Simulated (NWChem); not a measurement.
**Ionisation of morpholine (C₄H₉NO)**

SMILES: C1COCCN1
```xyz
15

C     -0.7172     0.1836     1.1965
C      0.7569    -0.1828     1.1623
O      1.3749     0.3082     0.0000
C      0.7569    -0.1828    -1.1623
C     -0.7172     0.1836    -1.1965
N     -1.3499    -0.3317     0.0000
H     -0.7976     1.2904     1.2907
H     -1.1871    -0.2620     2.0883
H      0.8541    -1.2870     1.2113
H      1.2908     0.2523     2.0204
H      0.8541    -1.2870    -1.2113
H      1.2908     0.2523    -2.0204
H     -1.1871    -0.2620    -2.0883
H     -0.7976     1.2904    -1.2907
H     -2.3473    -0.1411     0.0000
```
Charge 0, spin multiplicity 1.

The numbers come from NWChem runs, not from measurements. All single points use one geometry, from PBE0/def2-SVP, with no frequency check, so it may be a saddle point. It is one conformer; others weren't searched.

Basis set: def2-SVP. −ε marks an orbital energy of the parent.

The correlated methods keep 6 core orbitals frozen. B3LYP has NWChem's definition, with VWN1-RPA local correlation.

One of these methods gave a first vertical ionisation energy of 10.05 eV. Which?
(A) −ε(HOMO) of B3LYP
(B) −ε(HOMO) of r2SCAN
(C) −ε(HOMO) of HF
(D) −ε(HOMO) of BLYP

C, −ε(HOMO) of HF. The others give 4.76 (−ε(HOMO) of BLYP), 6.10 (−ε(HOMO) of B3LYP), 5.18 (−ε(HOMO) of r2SCAN).
